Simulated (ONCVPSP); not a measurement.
# An ONCV potential for Th, from input to tests

Task: generate the file, and judge it by its errors in other configurations, its logarithmic derivatives, its ghosts and its cutoff.

The numbers are computed with ONCVPSP 4.0.1.1 (patched build) (PBE, scalar-relativistic, spin-unpolarised reference atom).

### Step 1. The atom and the settings

Typed settings, in words:

```
element                 : thorium (Th, Z = 90)
type                    : optimised norm-conserving Vanderbilt (ONCV)
frozen core             : [Xe] 4f14
valence charge          : 22
reference configuration : 5d10 6s2 6p6 6d2 7s1.75 (charge +0.25)
partial waves           : 6s+7s: rc 2.70 bohr, ncon 3, nbas 6, qcut 5.5 1/bohr, 2 projectors; 6p: rc 2.90 bohr, ncon 4, nbas 8, qcut 4.4 1/bohr, 2 projectors, debl 3.3 Ha; 5d+6d: rc 1.25 bohr, ncon 3, nbas 7, qcut 10.6 1/bohr, 2 projectors; f scattering state at 0.03 Ha: rc 2.55 bohr, ncon 4, nbas 8, qcut 4.8 1/bohr, 2 projectors, debl 2.1 Ha
local potential         : polynomial inside 0.80 bohr (lpopt 5, dvloc0 0 Ha)
core correction         : Teter function fitted to the true core (icmod 2), fcfact 0.55
```

An earlier all-electron run gives the scale for the radii.

All-electron outer shells of the reference configuration (PBE, scalar-relativistic, ld1.x):

```json
{"shell": "5d", "level (eV)": "-92.31", "outermost node (bohr)": "0.44", "outermost maximum (bohr)": "0.83"}
{"shell": "6s", "level (eV)": "-47.29", "outermost node (bohr)": "0.81", "outermost maximum (bohr)": "1.42"}
{"shell": "6p", "level (eV)": "-24.74", "outermost node (bohr)": "0.93", "outermost maximum (bohr)": "1.67"}
{"shell": "7s", "level (eV)": "-5.62", "outermost node (bohr)": "1.82", "outermost maximum (bohr)": "3.49"}
{"shell": "5f", "level (eV)": "-5.21", "outermost node (bohr)": "0.46", "outermost maximum (bohr)": "1.15"}
{"shell": "6d", "level (eV)": "-4.40", "outermost node (bohr)": "1.12", "outermost maximum (bohr)": "2.43"}
{"shell": "7p", "level (eV)": "-2.24", "outermost node (bohr)": "2.26", "outermost maximum (bohr)": "4.77"}
```

### Step 2. The generation run

Th.dat reads:

```
# ATOM AND REFERENCE CONFIGURATION
# atsym  z   nc   nv     iexc    psfile
  Th 90.00   12    5        4      upf
#
#   n    l    f
    1    0    2.00
    2    0    2.00
    2    1    6.00
    3    0    2.00
    3    1    6.00
    3    2   10.00
    4    0    2.00
    4    1    6.00
    4    2   10.00
    4    3   14.00
    5    0    2.00
    5    1    6.00
    5    2   10.00
    6    0    2.00
    6    1    6.00
    6    2    2.00
    7    0    1.75
#
# PSEUDOPOTENTIAL AND OPTIMIZATION
# lmax
    3
#
#   l,   rc,      ep,       ncon, nbas, qcut
    0    2.70    0.00    3    6    5.50
    1    2.90    0.00    4    8    4.40
    2    1.25    0.00    3    7   10.60
    3    2.55    0.03    4    8    4.80
#
# LOCAL POTENTIAL
# lloc, lpopt,  rc(5),   dvloc0
    4    5    0.80    0.00
#
# VANDERBILT-KLEINMAN-BYLANDER PROJECTORs
# l, nproj, debl
    0    2    0.70
    1    2    3.30
    2    2    1.40
    3    2    2.10
#
# MODEL CORE CHARGE
# icmod, fcfact, rcfact
    2    0.55    0.60
#
# LOG DERIVATIVE ANALYSIS
# epsh1, epsh2, depsh
   -5.00    5.00    0.04
#
# OUTPUT GRID
# rlmax, drl
    6.00    0.01
#
# TEST CONFIGURATIONS
# ncnf
    4
# nvcnf
#   n    l    f
    5
    5    2   10.00
    6    0    2.00
    6    1    6.00
    6    2    2.00
    7    0    2.00
#
    5
    5    2   10.00
    6    0    2.00
    6    1    6.00
    6    2    2.00
    7    0    1.00
#
    5
    5    2   10.00
    6    0    2.00
    6    1    6.00
    6    2    2.00
    7    0    0.00
#
    5
    5    2   10.00
    6    0    2.00
    6    1    6.00
    6    2    2.50
    7    0    1.50
#
```

On the command line:

```
$ oncvpsp.x < Th.dat > Th.out
```

Output in Th.out (without the consistency checks and plot data):

```text
ONCVPSP  (Optimized Norm-Conservinng Vanderbilt PSeudopotential)
scalar-relativistic version 4.0.1.1, modified

#   n    l    f        energy (Ha)
    1    0    2.00    -4.0448247E+03
    2    0    2.00    -7.5007955E+02
    2    1    6.00    -6.2736374E+02
    3    0    2.00    -1.8803286E+02
    3    1    6.00    -1.5378830E+02
    3    2   10.00    -1.2316502E+02
    4    0    2.00    -4.7317155E+01
    4    1    6.00    -3.6126710E+01
    4    2   10.00    -2.4550664E+01
    4    3   14.00    -1.2157324E+01
    5    0    2.00    -1.0461742E+01
    5    1    6.00    -7.0550392E+00
    5    2   10.00    -3.3921702E+00
    6    0    2.00    -1.7380796E+00
    6    1    6.00    -9.0911156E-01
    6    2    2.00    -1.6176495E-01
    7    0    1.75    -2.0653848E-01

Reference configufation results
  iterations    24
  all-electron total energy (Ha)   -2.64475663D+04

Begin loop to  construct optimized pseudo wave functions
and semi-local pseudopoentials for all angular momenta

Calculating optimized projector #   1

 for l=   0

    Fraction of norm inside rc  0.979497
    Optimizing pswf for qcut=   5.50 a_B^-1,  ecut=  15.14 Ha
    Residual kinetic energy error=  1.19D-07 Ha

    Energy error per electron        Cutoff
         Ha          eV             Ha
         0.01000     0.27211        6.01
         0.00100     0.02721        8.34
         0.00010     0.00272       10.24
         0.00001     0.00027       11.51

Calculating optimized projector #   2

 for l=   0

    Fraction of norm inside rc  0.137509
    Optimizing pswf for qcut=   5.50 a_B^-1,  ecut=  15.14 Ha
    Residual kinetic energy error=  2.97D-08 Ha

    Energy error per electron        Cutoff
         Ha          eV             Ha
         0.01000     0.27211        5.09
         0.00100     0.02721        8.24
         0.00010     0.00272       10.44
         0.00001     0.00027       12.07

   Wellstate for l =  1  n =  9
     eigenvalue =   2.3909
     asymptotic potential =   2.8909
     half-point radius =  4.8171

Calculating optimized projector #   1

 for l=   1

    Fraction of norm inside rc  0.935356
    Optimizing pswf for qcut=   4.40 a_B^-1,  ecut=   9.68 Ha
    Residual kinetic energy error=  1.79D-06 Ha

    Energy error per electron        Cutoff
         Ha          eV             Ha
         0.01000     0.27211        3.27
         0.00100     0.02721        4.20
         0.00010     0.00272        6.07
         0.00001     0.00027        8.56

Calculating optimized projector #   2

 for l=   1

    Fraction of norm inside rc  0.179801
    Optimizing pswf for qcut=   4.40 a_B^-1,  ecut=   9.68 Ha
    Residual kinetic energy error=  1.02D-04 Ha

    Energy error per electron        Cutoff
         Ha          eV             Ha
         0.01000     0.27211        5.41
         0.00100     0.02721        7.48
         0.00010     0.00272       10.03
         0.00001     0.00027       31.22

Calculating optimized projector #   1

 for l=   2

    Fraction of norm inside rc  0.851856
    Optimizing pswf for qcut=  10.60 a_B^-1,  ecut=  56.19 Ha
    Residual kinetic energy error=  5.83D-07 Ha

    Energy error per electron        Cutoff
         Ha          eV             Ha
         0.01000     0.27211       32.97
         0.00100     0.02721       40.13
         0.00010     0.00272       45.93
         0.00001     0.00027       50.68

Calculating optimized projector #   2

 for l=   2

    Fraction of norm inside rc  0.035871
    Optimizing pswf for qcut=  10.60 a_B^-1,  ecut=  56.19 Ha
    Residual kinetic energy error=  2.65D-07 Ha

    Energy error per electron        Cutoff
         Ha          eV             Ha
         0.01000     0.27211       26.19
         0.00100     0.02721       34.51
         0.00010     0.00272       41.38
         0.00001     0.00027       46.82

WARNING wellstate: localized bound state found for n= 5 l= 3
WARNING this state with energy -0.19135039
WARNING will be used for the first projector

   Wellstate for l =  3  n =  7
     eigenvalue =   1.9086
     asymptotic potential =   2.4086
     half-point radius =  4.0507

Calculating optimized projector #   1

 for l=   3

    Fraction of norm inside rc  0.893494
    Optimizing pswf for qcut=   4.79 a_B^-1,  ecut=  11.49 Ha
    Residual kinetic energy error=  1.21D-02 Ha

    Energy error per electron        Cutoff
         Ha          eV             Ha
         0.01000     0.27211       12.11
         0.00100     0.02721       37.42
         0.00010     0.00272       44.40
         0.00001     0.00027       67.30

Calculating optimized projector #   2

 for l=   3

    Fraction of norm inside rc  0.324710
    Optimizing pswf for qcut=   4.79 a_B^-1,  ecut=  11.49 Ha
    Residual kinetic energy error=  1.37D-01 Ha

    Energy error per electron        Cutoff
         Ha          eV             Ha
         0.01000     0.27211       34.93
         0.00100     0.02721       51.98
         0.00010     0.00272       61.12
         0.00001     0.00027       83.64

Construct Vanderbilt / Kleinmman-Bylander projectors

B matrix Hermiticity error, ll=   0
   1   2    1.4747E-04

  Orthonormal projector coefficients  1.9251E+01  1.3354E+00

B matrix Hermiticity error, ll=   1
   1   2    2.9128E-04

  Orthonormal projector coefficients  1.5074E+01  1.0378E+00

B matrix Hermiticity error, ll=   2
   1   2    6.0408E-04

  Orthonormal projector coefficients  1.5557E+01  1.9850E+00

B matrix Hermiticity error, ll=   3
   1   2   -2.6338E-04

  Orthonormal projector coefficients -1.5737E+01 -3.4163E+00

Model core correction analysis
  based on d2Exc/dn_idn_j

d2excae - all-electron derivatives

   -2.572548D-02   -9.319658D-03   -4.629926D-03   -1.137388D-03
   -9.787253D-04
   -9.319462D-03   -2.452406D-02   -1.956830D-02   -5.804754D-03
   -1.714329D-03
   -4.629835D-03   -1.956827D-02   -2.106000D-02   -1.081123D-02
   -3.224074D-03
   -1.137379D-03   -5.804619D-03   -1.081110D-02   -1.662824D-02
   -1.494645D-02
   -9.787331D-04   -1.714082D-03   -3.223235D-03   -1.494394D-02
   -2.226334D-02

d2excps - pseudofunction derivatives with no core correction

   -3.823627D-02   -1.651868D-02   -8.517415D-03   -1.974300D-03
   -1.710110D-03
   -1.651882D-02   -2.165513D-02   -1.859984D-02   -5.991011D-03
   -1.513121D-03
   -8.517456D-03   -1.859981D-02   -1.985853D-02   -1.054576D-02
   -3.272363D-03
   -1.974341D-03   -5.990879D-03   -1.054558D-02   -1.679524D-02
   -1.498190D-02
   -1.710151D-03   -1.512874D-03   -3.271521D-03   -1.497942D-02
   -2.224877D-02

rms 2nd derivative error    3.491420E-03

amplitude prefactor, scale prefactor
    6.5060    1.3204

d2excps - pseudofunction derivatives with core correction

   -2.514514D-02   -1.297067D-02   -7.340328D-03   -1.206194D-03
   -1.254499D-03
   -1.297061D-02   -2.051129D-02   -1.812099D-02   -5.812181D-03
   -1.373385D-03
   -7.340309D-03   -1.812092D-02   -1.964421D-02   -1.050382D-02
   -3.216037D-03
   -1.206185D-03   -5.812040D-03   -1.050363D-02   -1.673292D-02
   -1.495947D-02
   -1.254509D-03   -1.373119D-03   -3.215193D-03   -1.495699D-02
   -2.223109D-02

rms 2nd derivative error    1.607265E-03

Pseudoatom total energy -179.319565

Diagnostic tests using Vanderbilt-Kleinman-Bylander pseudopotentials
  1 or more projectors used as specified by nproj input data

   l    rcore       rmatch      e in        delta e   norm test  slope test

   0   2.7021365   2.7841793  -1.7380796  -0.0000001   1.0000870   1.0000764
   0   2.7021365   2.7841793  -0.2065385   0.0000018   1.0000165   0.9999987

   1   2.9032408   2.9913895  -0.9091116  -0.0000000   1.0000608   1.0000607
   1   2.9032408   2.9913895   2.3908884   0.0000009   1.0001734   1.0001734

   2   1.2565094   1.2946598  -3.3921702  -0.0000144   1.0003063   1.0003471
   2   1.2565094   1.2946598  -0.1617649   0.0000312   1.0002251   1.0001950

   3   2.5605040   2.6382465  -0.1913504  -0.0000020   1.0000863   1.0000856
   3   2.5605040   2.6382465   1.9086496   0.0000149   1.0001074   1.0001074

 Testing for bound ghosts
   n   l    E NL Schr. Eq   E Basis Diag.   E Cutoff

       0                      -24.468368     17.78  WARNING - GHOST(-)
   1   0       -1.738080       -1.737967     17.78
       0                       -0.759189     17.78  WARNING - GHOST(-)
   2   0       -0.206537       -0.201034     17.78

       1                      -11.509384     36.15  WARNING - GHOST(-)
   2   1       -0.909112       -0.909109     36.15

   3   2       -3.392185       -3.392174    164.41
   4   2       -0.161734        0.039732    164.41

       3                      -11.085350     59.42  WARNING - GHOST(-)
   4   3       -0.191352       -0.191220     59.42

 Testing for highly-localized positive-energy ghosts
       l    <radius>/rc     E Basis Diag.   E Cutoff

       1        0.883777        4.073063     36.15  WARNING - GHOST(+)

Test configuration 0

   n   l     f        eae           eps        diff
   1   0  2.0000-4044.82469123
   2   0  2.0000 -750.07955404
   2   1  6.0000 -627.36373899
   3   0  2.0000 -188.03285611
   3   1  6.0000 -153.78830391
   3   2 10.0000 -123.16502178
   4   0  2.0000  -47.31715529
   4   1  6.0000  -36.12670964
   4   2 10.0000  -24.55066371
   4   3 14.0000  -12.15732375
   5   0  2.0000  -10.46174228
   5   1  6.0000   -7.05503918
   5   2 10.0000   -3.39217020   -3.39218460   -1.44D-05
   6   0  2.0000   -1.73807958   -1.73807969   -1.15D-07
   6   1  6.0000   -0.90911156   -0.90911158   -2.71D-08
   6   2  2.0000   -0.16176495   -0.16173371    3.12D-05
   7   0  1.7500   -0.20653848   -0.20653670    1.78D-06

    Total energies and differences
      AE_ref= -2.64475663D+04  AE_tst= -2.64475663D+04  dif=  0.00D+00
      PS_ref= -1.79319565D+02  PS_tst= -1.79319565D+02  dif= -2.84D-14
      PSP excitation error=  2.84D-14

Test configuration 1

   n   l     f        eae           eps        diff
   1   0  2.0000-4044.77262417
   2   0  2.0000 -750.02767803
   2   1  6.0000 -627.31186251
   3   0  2.0000 -187.98095649
   3   1  6.0000 -153.73640366
   3   2 10.0000 -123.11313546
   4   0  2.0000  -47.26523905
   4   1  6.0000  -36.07479556
   4   2 10.0000  -24.49875477
   4   3 14.0000  -12.10541337
   5   0  2.0000  -10.40984848
   5   1  6.0000   -7.00316370
   5   2 10.0000   -3.34035729   -3.34021074    1.47D-04
   6   0  2.0000   -1.68632397   -1.68621945    1.05D-04
   6   1  6.0000   -0.85732192   -0.85731320    8.73D-06
   6   2  2.0000   -0.11335384   -0.11332930    2.45D-05
   7   0  2.0000   -0.16218863   -0.16218178    6.85D-06

    Total energies and differences
      AE_ref= -2.64475663D+04  AE_tst= -2.64476124D+04  dif= -4.60D-02
      PS_ref= -1.79319565D+02  PS_tst= -1.79365623D+02  dif= -4.61D-02
      PSP excitation error=  1.66D-05

Test configuration 2

   n   l     f        eae           eps        diff
   1   0  2.0000-4044.99569928
   2   0  2.0000 -750.24990932
   2   1  6.0000 -627.53409367
   3   0  2.0000 -188.20326406
   3   1  6.0000 -153.95871245
   3   2 10.0000 -123.33538833
   4   0  2.0000  -47.48758029
   4   1  6.0000  -36.29712088
   4   2 10.0000  -24.72105351
   4   3 14.0000  -12.32771647
   5   0  2.0000  -10.63197385
   5   1  6.0000   -7.22516764
   5   2 10.0000   -3.56201572   -3.56257558   -5.60D-04
   6   0  2.0000   -1.90733958   -1.90770505   -3.65D-04
   6   1  6.0000   -1.07788458   -1.07790746   -2.29D-05
   6   2  2.0000   -0.31794368   -0.31789285    5.08D-05
   7   0  1.0000   -0.34753966   -0.34756675   -2.71D-05

    Total energies and differences
      AE_ref= -2.64475663D+04  AE_tst= -2.64473593D+04  dif=  2.07D-01
      PS_ref= -1.79319565D+02  PS_tst= -1.79112459D+02  dif=  2.07D-01
      PSP excitation error= -7.60D-05

Test configuration 3

   n   l     f        eae           eps        diff
   1   0  2.0000-4045.25366656
   2   0  2.0000 -750.50681002
   2   1  6.0000 -627.79098846
   3   0  2.0000 -188.46018540
   3   1  6.0000 -154.21563114
   3   2 10.0000 -123.59225169
   4   0  2.0000  -47.74443584
   4   1  6.0000  -36.55393882
   4   2 10.0000  -24.97782733
   4   3 14.0000  -12.58449055
   5   0  2.0000  -10.88823896
   5   1  6.0000   -7.48116931
   5   2 10.0000   -3.81739621   -3.81873759   -1.34D-03
   6   0  2.0000   -2.16075220   -2.16168387   -9.32D-04
   6   1  6.0000   -1.32890912   -1.32892438   -1.53D-05
   6   2  2.0000   -0.54738797   -0.54728981    9.82D-05

    Total energies and differences
      AE_ref= -2.64475663D+04  AE_tst= -2.64469116D+04  dif=  6.55D-01
      PS_ref= -1.79319565D+02  PS_tst= -1.78664550D+02  dif=  6.55D-01
      PSP excitation error= -2.65D-04

Test configuration 4

   n   l     f        eae           eps        diff
   1   0  2.0000-4044.75297677
   2   0  2.0000 -750.00703364
   2   1  6.0000 -627.29123075
   3   0  2.0000 -187.96047066
   3   1  6.0000 -153.71592494
   3   2 10.0000 -123.09257319
   4   0  2.0000  -47.24491532
   4   1  6.0000  -36.05447538
   4   2 10.0000  -24.47841695
   4   3 14.0000  -12.08508640
   5   0  2.0000  -10.38967125
   5   1  6.0000   -6.98299628
   5   2 10.0000   -3.32004509   -3.32050446   -4.59D-04
   6   0  2.0000   -1.66656555   -1.66694862   -3.83D-04
   6   1  6.0000   -0.83974899   -0.83984943   -1.00D-04
   6   2  2.5000   -0.10252597   -0.10248471    4.13D-05
   7   0  1.5000   -0.15482162   -0.15483938   -1.78D-05

    Total energies and differences
      AE_ref= -2.64475663D+04  AE_tst= -2.64475871D+04  dif= -2.08D-02
      PS_ref= -1.79319565D+02  PS_tst= -1.79340308D+02  dif= -2.07D-02
      PSP excitation error= -7.07D-05
```

It took 5.6 s on 1 thread of Intel Xeon Platinum 8488C, shared host.

The projector energies used in the f channel were -0.191, 1.909 Ha; the program set a typed value aside.

All-electron and pseudo partial waves u(r) = r·R(r), from the program's wave files:

```tsv
r (bohr)	6p AE	6p PS
0.145	-0.1424	0.0158
0.290	0.3045	0.0620
0.435	-0.1105	0.1350
0.580	-0.4431	0.2286
0.725	-0.3972	0.3351
0.870	-0.1244	0.4462
1.015	0.2015	0.5532
1.160	0.4832	0.6482
1.305	0.6859	0.7246
1.450	0.8085	0.7779
1.595	0.8634	0.8059
1.740	0.8671	0.8087
1.885	0.8351	0.7886
2.030	0.7805	0.7493
2.175	0.7135	0.6958
2.320	0.6413	0.6331
2.465	0.5690	0.5661
2.610	0.4997	0.4990
2.755	0.4353	0.4352
2.900	0.3767	0.3767
3.045	0.3243	0.3243
3.190	0.2780	0.2780
3.335	0.2374	0.2374
3.480	0.2021	0.2021
3.625	0.1716	0.1715
3.770	0.1453	0.1453
```

Densities times 4π (e/bohr³); a dash where the program caps the true core:

```tsv
r (bohr)	pseudo valence	true core	model core
0.145	1.406	–	151.7
0.435	16.82	–	94.13
0.725	27.35	39.71	34.53
1.015	14.37	6.604	6.536
1.305	5.751	0.8156	0.426
1.595	2.855	0.088	6.859e-05
1.885	1.626	0.008957	0.002136
2.175	0.9353	0.0008932	2.597e-05
2.465	0.537	8.843e-05	8.225e-05
2.755	0.3193	8.738e-06	7.453e-06
3.045	0.2023	9.031e-07	5.943e-06
3.335	0.1359	1e-07	0
3.625	0.09481	0	0
```

### Step 3. The configuration tests of the same run

Energies count from the reference configuration 5d10 6s2 6p6 6d2 7s1.75; the error is all-electron less pseudo.

```csv
valence configuration,charge,ΔE all-electron (eV),error AE − PS (meV)
5d10 6s2 6p6 6d2 7s2,0,-1.253,+0.5
5d10 6s2 6p6 6d2 7s1,+1,5.634,-2.1
5d10 6s2 6p6 6d2 7s0,+2,17.817,-7.2
5d10 6s2 6p6 6d2.5 7s1.5,0,-0.566,-1.9
```

### Step 4. Does it scatter like the atom?

Taken from the files of the generation run. The phase is arctan(r·R′/R) of the radial function R, unwrapped, with energies in Ha. A pole is an energy at which the radial function vanishes at the test radius. The pseudo phase is shifted by a multiple of π to meet the all-electron one at the reference energy. Levels narrower than the energy grid can be missing from the poles. The last column is the largest difference on the grid between −0.5 and +0.5 Ha.

| channel | radius (bohr) | reference (Ha) | poles AE | poles PS | window around the reference with phases within 0.05 rad (Ha) | largest difference near zero (rad) |
| --- | --- | --- | --- | --- | --- | --- |
| s | 2.73 | -0.21 | -1.64, 2.00 | -1.64, -0.75, 2.02 | -0.7 to 4.0 | 0.002 |
| p | 2.94 | -0.91 | -0.74, 2.38 | -0.74, 2.38, 4.29 | below 0.4 | 0.039 |
| d | 1.27 | -0.16 | -1.76 | -1.76 | the whole range | 0.000 |
| f | 2.59 | -0.19 | -0.03, 2.86 | -0.03, 2.94 | below 0.7 | 0.025 |

Phases (rad) along the scan:

```tsv
E (Ha)	p AE	p PS	f AE	f PS
-4.96	1.441	1.441	1.433	1.433
-4.48	1.432	1.432	1.424	1.425
-4.00	1.421	1.421	1.415	1.416
-3.52	1.407	1.407	1.403	1.404
-3.04	1.389	1.388	1.388	1.390
-2.56	1.361	1.361	1.369	1.371
-2.08	1.315	1.315	1.341	1.345
-1.60	1.208	1.207	1.300	1.304
-1.12	0.143	0.138	1.223	1.230
-0.64	-1.644	-1.645	0.981	0.995
-0.16	-1.882	-1.887	-1.332	-1.332
0.32	-2.454	-2.493	-1.873	-1.858
0.80	-4.103	-4.129	-2.511	-2.447
1.28	-4.502	-4.507	-4.045	-4.022
1.76	-4.626	-4.628	-4.472	-4.472
2.24	-4.695	-4.695	-4.613	-4.612
2.72	-4.750	-4.751	-4.693	-4.686
3.20	-4.812	-4.822	-4.757	-4.740
3.68	-4.919	-5.100	-4.831	-4.787
4.16	-5.328	-7.784	-4.963	-4.840
4.64	-7.285	-7.986	-5.484	-4.912
```

### Step 5. Convergence and ghost test

From the same output: the cutoffs (Ha) at which the residual kinetic energy of the hardest occupied pseudo-wave falls to 1 and 0.1 mHa per electron are 40 Ha and 46 Ha.

The program's own ghost test: GHOST(-) flagged for s at -665.8 eV, s at -20.7 eV, p at -313.2 eV, f at -301.6 eV; GHOST(+) flagged for p at 110.8 eV.

Cutoff (Ha) at which the first wave of each channel reaches a given error (Ha per electron):

```tsv
error	s	p	d	f
1.0e-02	6.0	3.3	33.0	12.1
3.2e-03	7.2	3.7	36.7	24.7
1.0e-03	8.3	4.2	40.1	37.4
3.2e-04	9.3	4.9	43.1	41.3
1.0e-04	10.2	6.1	45.9	44.4
3.2e-05	10.9	7.4	48.4	53.9
1.0e-05	11.5	8.6	50.7	67.3
```

### Step 6. Summary of results

| quantity | value |
| --- | --- |
| cutoffs for 1 and 0.1 mHa per electron, occupied waves | 40 Ha and 46 Ha |
| bound ghosts | s at -665.82 eV, s at -20.66 eV, p at -313.19 eV, f at -301.65 eV |
| GHOST(+) flags | p at 111 eV |
| largest test error (AE − PS) | -7.2 meV, for 5d10 6s2 6p6 6d2 7s0 |
| largest phase difference near zero energy, channels read | 0.039 rad |
| rms error of d²Exc/dn², without and with the model core | 3.49 and 1.61 mHa |
| projector energies reset by the program | f: -0.191, 1.909 Ha |

What this shows: It has a bound ghost (s, p, f), a state that the atom doesn't have, and that rules the file out. By total energies transferability is good: the largest error is 7.2 meV on 17.8 eV, for 5d10 6s2 6p6 6d2 7s0. Atomic tests can pass in spite of a ghost, since they solve only for the levels asked. It counts as hard, with 40 Ha needed at the looser tolerance. At the looser tolerance the 5d wave is the slowest; 6d needs 35 Ha. Of the channels read, p scatters worst near zero energy, by up to 0.04 rad (at the energies tabulated). The pseudo curves have a pole with no partner nearby in the atom's: s at -0.75 Ha. The program also flags highly localised states, GHOST(+) (p).
